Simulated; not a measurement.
# ZrN (doublet): inputs that go wrong

2 inputs are run for ZrN (doublet) as typed; the log has to tell whether the result can be used and what must change.

Computed with an electronic-structure code, Gaussian basis. Level: the settings change from run to run.

21 further runs of the same task are left out: 8 for a known fault of the program, 3 that didn't finish, 10 set aside as unsound or not needed.

## 1. The system

The geometry is a PBE0/def2-TZVP stationary point (not a proven minimum) of the parent state, kept for this charge and spin. No spin-orbit coupling is included. Elements past krypton take def2 core potentials.

2 atoms, charge 0, spin multiplicity 2.

Atoms are counted from 1 here; the program's logs count them from 0.

Bond lengths: Zr1–N2 1.771 Å.

As a file:

```xyz
2
charge 0, multiplicity 2
Zr    0.0000    0.0000    0.0000
N     0.0000    0.0000    1.7713
```

## 2. Attempt 1

in.yaml

```yaml
crystal:
  periodic: [false, false, false]
  atoms:
    - {symbol: Zr, position_ang: [0.000000, 0.000000, 0.000000]}
    - {symbol: N, position_ang: [0.000000, 0.000000, 1.771293]}
basis:
  gaussian: {orbitals: def2-SVP}
magnetization: {spin_polarized: false, initial_magnetization: 2}
correlation: {method: ccsd, electrons: outside_noble_gas}
accuracy: high
scf: {lower_state_search: off}
```

The run is started by

```sh
$ dft run in.yaml --threads 1 --pin off --events-out ev --progress --plain --max-ram 2393MiB
```

Log:

```text
Error: a molecule whose nuclei and cores have a total charge of 19 cannot have a net charge of 0 together with 2 unpaired electrons
```

Wall time 0.03 s (1 thread of Arm Neoverse V2, shared host).

Diagnosis: The run was refused. The number of unpaired electrons doesn't fit the electron count. To mend it, make charge and initial_magnetization agree.

## 3. Attempt 2

in.yaml

```yaml
crystal:
  periodic: [false, false, false]
  atoms:
    - {symbol: Zr, position_ang: [0.000000, 0.000000, 0.000000]}
    - {symbol: N, position_ang: [0.000000, 0.000000, 1.771293]}
basis:
  gaussian: {orbitals: def2-SVP, point_charges: [{charge: 1.00, position_ang: [2.535, -0.935, -0.590]}]}
magnetization: {spin_polarized: false, initial_magnetization: 1}
correlation: {method: fic_mrcisd_q, electrons: outside_noble_gas}
scf: {omitted_lower_state_checks: [cluster_reference]}
```

The command is unchanged.

Log:

```text
Error: this correlation method needs an active space: name one as the reference
```

It took 0.03 s on 1 thread of Arm Neoverse V2, shared host.

What is wrong: The run was refused. This method needs an active space and has none. Cure: add an active_space block.

## 4. How the runs ended

```tsv
attempt	level	ended	cause	time
1	CCSD on ROHF/def2-SVP	refused	the number of unpaired electrons doesn't fit the electron count	0.03 s
2	'fic_mrcisd_q'/def2-SVP	refused	this method needs an active space and has none	0.03 s
```

2 refused.
